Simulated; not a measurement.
# Eu2Sc3Ir5Si15: the cost of one run

Program: an electronic-structure code. Level of theory: DFT PBE, scalar-relativistic, plane waves, PAW. These are calculated values, not measurements.

1 further run of the same task is left out (set aside as unsound or not needed). Runs told in other sessions of the task aren't counted.

### Step 1. The system as given

The cell holds 25 atoms (Eu2Ir5Sc3Si15): a = 8.209 Å, b = 8.209 Å, c = 8.209 Å, α = 106.20°, β = 111.13°, γ = 111.13°.

Coordinates:

```xyz
25
Lattice="6.2274 -2.0758 -4.9288 2.0758 6.2274 4.9288 -2.0758 -6.2274 4.9288" Properties=species:S:1:pos:R:3 pbc="T T T"
Sc    4.1244   -4.1669   -0.0256
Sc    6.2062   -2.0739   -4.8967
Eu    2.0819   -2.1222    4.9584
Eu    4.1346    0.0340    0.0126
Sc    2.1192    2.0928    4.9394
Ir    0.0032   -0.0056    6.4419
Ir    2.0854    2.0556    1.5090
Ir    2.1175   -6.2228    1.5076
Ir    6.2476    2.1010    1.5209
Ir    2.0598   -2.0602    1.5275
Si   -0.0107   -0.0140    4.1081
Si    0.0255   -4.1715    4.0786
Si    4.1456    0.0076    4.0963
Si    6.2097    2.0502   -0.8249
Si    2.0875   -2.0726   -0.8419
Si    0.0097   -2.0671    7.5375
Si    2.0384   -0.0237    2.6026
Si    4.1263   -2.0672   -2.3384
Si    6.2405   -0.0066    2.5780
Si    2.0926   -4.1605    2.6043
Si    4.1609   -2.0891    2.5981
Si    6.2839    0.0168   -2.3560
Si    2.0863    0.0092    7.5461
Si    4.1567    2.0733    2.6363
Si   -0.0085   -2.0794    2.6169
```

The host was relaxed before at PBE: a = 4.242 Å, b = 4.242 Å, c = 9.886 Å, α = 90.00°, β = 90.00°, γ = 90.00° (conventional cell), 17.785 Å³/atom.

Earlier runs gave the end members, each relaxed in this structure and run in this supercell:

```
all sites taken by  free energy (eV)  volume (Å³/atom)  gap on the mesh (eV)
                Eu       -113064.700            17.785                 metal
                Sc        -79908.371            16.472                 metal
```

### Step 2. 2 Eu, 3 Sc: seeding the open shells

Input file input.yaml:

```yaml
crystal:
  lattice:
    - [6.2274492684, -2.0758164228, -4.9287662661]
    - [2.0758164228, 6.2274492684, 4.9287662661]
    - [-2.0758164228, -6.2274492684, 4.9287662661]
  atoms:
    - { symbol: Sc, position: [0.7968012654, 0.1940461289, 0.5975561169] }
    - { symbol: Sc, position: [0.9968382546, 0.0013029834, 0.0020439766] }
    - { symbol: Eu, position: [0.403114558, 0.6013606075, 0.8077717969], spin: 6.0 }
    - { symbol: Eu, position: [0.5959070253, 0.401282536, 0.1971901529], spin: -6.0 }
    - { symbol: Sc, position: [0.2054455529, 0.8060778778, 0.4015294191] }
    - { symbol: Ir, position: [0.0007278753, 0.653539506, 0.6541949571] }
    - { symbol: Ir, position: [0.2023595604, 0.4530369147, 0.0554918369] }
    - { symbol: Ir, position: [0.605795604, 0.0571675051, 0.8544968968] }
    - { symbol: Ir, position: [0.8016921586, 0.8574350291, 0.2528240523] }
    - { symbol: Ir, position: [0.3969280369, 0.254163439, 0.4526863232] }
    - { symbol: Si, position: [-0.0008682485, 0.4150457705, 0.4175864817] }
    - { symbol: Si, position: [0.204642962, 0.2152588381, 0.816896338] }
    - { symbol: Si, position: [0.5987560185, 0.8153378057, 0.6145281169] }
    - { symbol: Si, position: [0.7986604095, 0.6133735905, 0.0179272046] }
    - { symbol: Si, position: [0.4015413768, 0.0158796303, 0.2148523278] }
    - { symbol: Si, position: [0.100976233, 0.6659964255, 0.964275901] }
    - { symbol: Si, position: [0.2957297038, 0.4592739527, 0.3645026003] }
    - { symbol: Si, position: [0.6959276757, 0.0607585118, 0.1607392172] }
    - { symbol: Si, position: [0.9021986709, 0.8624636271, 0.562790736] }
    - { symbol: Si, position: [0.5028473847, 0.2653738662, 0.7658521357] }
    - { symbol: Si, position: [0.7019727613, 0.5638126692, 0.6652838737] }
    - { symbol: Si, position: [0.9073554997, 0.3672477147, 0.0621027146] }
    - { symbol: Si, position: [0.3010648237, 0.9669662802, 0.865126972] }
    - { symbol: Si, position: [0.5008542155, 0.7678089491, 0.2679304505] }
    - { symbol: Si, position: [0.0989465175, 0.1644840109, 0.4654093435] }
basis:
  ecutwfc: 420
kpoints:
  mp_grid: { grid: [1, 1, 1], shift: [0.0, 0.0, 0.0] }
hamiltonian:
  xc: pbe
scf:
  occupations: { method: gaussian, width: 0.05 }
output:
  forces: true
  stress: true
  eigenvalues: true
  populations: true
  hubbard: { sites: [{ species: Eu, l: f }] }
magnetization:
  spin_polarized: true
```

The run is started by

```console
dft run input.yaml --threads 8 --pin off --max-ram 14336MiB --backend cpu --events-out ev --progress --plain --runs-dir out
```

Q: Estimate wall time and peak memory on 8 threads of Arm Neoverse V2, shared host.

About 3.8 s, with a peak of 0.85 GiB.
